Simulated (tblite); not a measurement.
**GFN1-xTB run of CH5NSSi (SMILES [H]/N=C(/[SiH3])S)**

Aim: the vertical singlet–triplet gap of CH5NSSi at GFN1-xTB, from 2 runs. Input form: a Python script.

The calculation is run with tblite 0.8.0.

31 further runs of the same task are left out: 31 set aside as unsound or not needed.

## 1. Starting point

CH5NSSi has 9 atoms, charge 0, and is taken as a singlet. As SMILES, `[H]/N=C(/[SiH3])S`. The coordinates come from a GFN2-xTB relaxation. This is one conformer, not always the lowest.

Bond lengths: N1–C2 1.248 Å, C2–Si3 1.909 Å, C2–S4 1.799 Å, N1–H5 1.016 Å, Si3–H6 1.458 Å, Si3–H7 1.458 Å, Si3–H8 1.470 Å, S4–H9 1.330 Å. Some angles: N1–C2–Si3 116.0°, N1–C2–S4 123.4°, Si3–C2–S4 120.6°, C2–N1–H5 118.9°, C2–Si3–H6 107.0°, C2–Si3–H7 107.1°, C2–Si3–H8 107.6°, C2–S4–H9 96.9°, H6–Si3–H7 113.3°, H6–Si3–H8 110.7°.

## 2. Energy and forces at GFN1-xTB

Input file calc.py:

```python
# GFN1-xTB energy and gradient
import json
import numpy as np
from tblite.interface import Calculator

symbols = ["N", "C", "Si", "S", "H", "H", "H", "H", "H"]
numbers = np.array([7, 6, 14, 16, 1, 1, 1, 1, 1])
positions = np.array([  # bohr
    [-0.260461, 1.612182, -2.954606],
    [-0.775052, 0.515498, -0.931181],
    [2.043644, -0.588064, 1.031129],
    [-3.953061, -0.025530, 0.148060],
    [-1.698902, 2.239892, -4.060568],
    [3.458085, 1.665227, 1.749981],
    [3.491685, -2.326215, -0.541047],
    [1.046039, -1.880826, 3.277654],
    [-3.351977, -1.212146, 2.280597],
])

calculator = Calculator("GFN1-xTB", numbers, positions, charge=0, uhf=0)
calculator.set("verbosity", 0)
calculator.set("accuracy", 0.1)
calculator.add("spin-polarization", 1.0)
res = calculator.singlepoint()

print(f"Energy: {res.get('energy') * 2625.4996:.8f} kJ/mol")
eps = np.atleast_2d(res.get("orbital-energies")) * 27.211386
occ = np.atleast_2d(res.get("orbital-occupations"))
filled = occ.sum(axis=0) if eps.shape[0] == 1 else occ[0]
homo = np.nonzero(filled > 0.5)[0].max()
print(f"HOMO {eps[0, homo]:.4f} eV")
if homo + 1 < eps.shape[1]:
    print(f"LUMO {eps[0, homo + 1]:.4f} eV, gap {eps[0, homo + 1] - eps[0, homo]:.4f} eV")
mu = res.get("dipole") * 2.541746
print(f"|mu|: {np.linalg.norm(mu):.4f} D, components " + " ".join(f"{c:.4f}" for c in mu))
q = res.get("charges")
g = res.get("gradient")
print("atom     charge      dE/dx        dE/dy        dE/dz   (Eh/bohr)")
for i, s in enumerate(symbols):
    print(f"{s:<2}{i + 1:<3} {q[i]:9.4f} {g[i, 0]:12.7f} {g[i, 1]:12.7f} {g[i, 2]:12.7f}")
print(f"gradient norm {np.linalg.norm(g):.6f} Eh/bohr")
out = {k: np.asarray(res.get(k)).tolist() for k in ("energy", "gradient", "charges", "dipole", "orbital-energies", "orbital-occupations")}
out.update(symbols=symbols, positions=(positions * 0.529177210903).tolist())
json.dump(out, open("results.json", "w"))
```

On the command line:

```sh
python calc.py
```

The log of the run:

```text
Energy: -35527.42827167 kJ/mol
HOMO -11.0347 eV
LUMO -7.6066 eV, gap 3.4281 eV
|mu|: 1.6192 D, components -1.0430 -0.5788 1.0950
atom     charge      dE/dx        dE/dy        dE/dz   (Eh/bohr)
N 1     -0.3992   -0.0107935   -0.0122365    0.0226206
C 2      0.1653    0.0064743    0.0203161   -0.0370831
Si3      0.2459    0.0098149   -0.0033351    0.0058478
S 4     -0.1639   -0.0030196   -0.0036497    0.0066466
H 5      0.2102    0.0044424   -0.0006471    0.0010755
H 6     -0.0575   -0.0009058    0.0044092    0.0009135
H 7     -0.0569   -0.0008983   -0.0030104   -0.0032365
H 8     -0.0799   -0.0044853   -0.0016156    0.0028383
H 9      0.1360   -0.0006291   -0.0002309    0.0003772
gradient norm 0.053946 Eh/bohr
```

It took 0.47 s on 1 thread of Intel Xeon at 2.50GHz (Skylake/Cascade Lake), shared host.

## 3. The triplet, same level

Input file input.xyz:

```xyz
9
start geometry
N     -0.137830     0.853130    -1.563510
C     -0.410140     0.272790    -0.492760
Si     1.081450    -0.311190     0.545650
S     -2.091870    -0.013510     0.078350
H     -0.899020     1.185300    -2.148760
H      1.829940     0.881200     0.926050
H      1.847720    -1.230980    -0.286310
H      0.553540    -0.995290     1.734460
H     -1.773790    -0.641440     1.206840
```

Input file script.py:

```python
import json
import numpy as np
from tblite.interface import Calculator
from tblite.interface import symbols_to_numbers

symbols = list(map(str, np.loadtxt("input.xyz", skiprows=2, usecols=0, dtype=str, ndmin=1)))
numbers = np.array(symbols_to_numbers(symbols))
positions = np.loadtxt("input.xyz", skiprows=2, usecols=(1, 2, 3), ndmin=2) / 0.529177210903

calculator = Calculator("GFN1-xTB", numbers, positions, charge=0, uhf=2)
calculator.set("accuracy", 0.1)
calculator.add("spin-polarization", 1.0)
wfn = calculator.singlepoint()

print(f"Energy: {wfn.get('energy'):.8f} Eh")
eps = np.atleast_2d(wfn.get("orbital-energies")) * 27.211386
occ = np.atleast_2d(wfn.get("orbital-occupations"))
filled = occ.sum(axis=0) if eps.shape[0] == 1 else occ[0]
homo = np.nonzero(filled > 0.5)[0].max()
print(f"HOMO {eps[0, homo]:.4f} eV")
if homo + 1 < eps.shape[1]:
    print(f"LUMO {eps[0, homo + 1]:.4f} eV, gap {eps[0, homo + 1] - eps[0, homo]:.4f} eV")
mu = wfn.get("dipole") * 2.541746
print(f"dipole: {np.linalg.norm(mu):.4f} D, components " + " ".join(f"{c:.4f}" for c in mu))
q = wfn.get("charges")
g = wfn.get("gradient")
print("atom     charge      dE/dx        dE/dy        dE/dz   (Eh/bohr)")
for i, s in enumerate(symbols):
    print(f"{s:<2}{i + 1:<3} {q[i]:9.4f} {g[i, 0]:12.7f} {g[i, 1]:12.7f} {g[i, 2]:12.7f}")
print(f"gradient norm {np.linalg.norm(g):.6f} Eh/bohr")
out = {k: np.asarray(wfn.get(k)).tolist() for k in ("energy", "gradient", "charges", "dipole", "orbital-energies", "orbital-occupations")}
out.update(symbols=symbols, positions=(positions * 0.529177210903).tolist())
json.dump(out, open("results.json", "w"))
```

On the command line:

```sh
python script.py
```

The log of the run:

```text
------------------------------------------------------------
  cycle        total energy    energy error   density error
------------------------------------------------------------
      1     -13.32218722211  -1.3439549E+01   3.8454068E-01
      2     -13.40184429962  -7.9657078E-02   2.2399980E-01
      3     -13.40916737616  -7.3230765E-03   1.1906741E-01
      4     -13.41422034638  -5.0529702E-03   2.7424781E-02
      5     -13.41535077918  -1.1304328E-03   1.0163571E-02
      6     -13.41540537189  -5.4592711E-05   2.9480437E-03
      7     -13.41540428465   1.0872339E-06   2.3788648E-03
      8     -13.41540789706  -3.6124051E-06   4.1454627E-04
      9     -13.41540818490  -2.8783730E-07   1.6349250E-04
     10     -13.41540823667  -5.1772943E-08   4.0412392E-05
     11     -13.41540823765  -9.8374464E-10   1.9227468E-05
     12     -13.41540823808  -4.2583892E-10   3.2193529E-06
     13     -13.41540823810  -2.5059066E-11   9.6001553E-07
------------------------------------------------------------

 total:                                   0.024 sec
Energy: -13.41540824 Eh
HOMO -7.7057 eV
LUMO -5.6885 eV, gap 2.0171 eV
dipole: 1.2184 D, components -0.9776 -0.3352 0.6453
atom     charge      dE/dx        dE/dy        dE/dz   (Eh/bohr)
N 1     -0.3782    0.0120981   -0.0427485    0.0777769
C 2      0.0875   -0.0095397    0.0532219   -0.0966594
Si3      0.2366    0.0219552   -0.0049083    0.0085273
S 4     -0.1334    0.0005695   -0.0003572    0.0006263
H 5      0.2492   -0.0169971   -0.0038242    0.0075106
H 6     -0.0611   -0.0030683    0.0036040    0.0003666
H 7     -0.0604   -0.0027712   -0.0022577   -0.0028168
H 8     -0.0828   -0.0033795   -0.0026340    0.0045209
H 9      0.1426    0.0011330   -0.0000961    0.0001476
gradient norm 0.145988 Eh/bohr
```

It took 0.39 s on 1 thread of Intel Xeon at 2.50GHz (Skylake/Cascade Lake), shared host.

## 4. Outcome

Level: GFN1-xTB.

| quantity | value |
| --- | --- |
| singlet: total energy | -13.53168 Eh |
| singlet: dipole moment | 1.62 D |
| singlet: HOMO energy | -11.03 eV |
| singlet: LUMO energy | -7.61 eV |
| singlet: HOMO–LUMO gap | 3.43 eV |
| singlet: largest force on an atom | 2.200 eV/Å |
| triplet: total energy | -13.41541 Eh |
| triplet: dipole moment | 1.22 D |
| triplet: HOMO energy (as the program lists it) | -7.71 eV |
| triplet: LUMO energy (as the program lists it) | -5.69 eV |
| triplet: largest force on an atom | 5.695 eV/Å |
| vertical energy of the triplet above the singlet | 3.164 eV |

**Reading.** At this shape the triplet lies 3.16 eV (73 kcal/mol) above the singlet. The largest force (singlet) is 2.20 eV/Å: the shape isn't a stationary point for this species at this level. Mulliken charges (singlet) run from -0.40 on N1 to +0.25 on Si3.
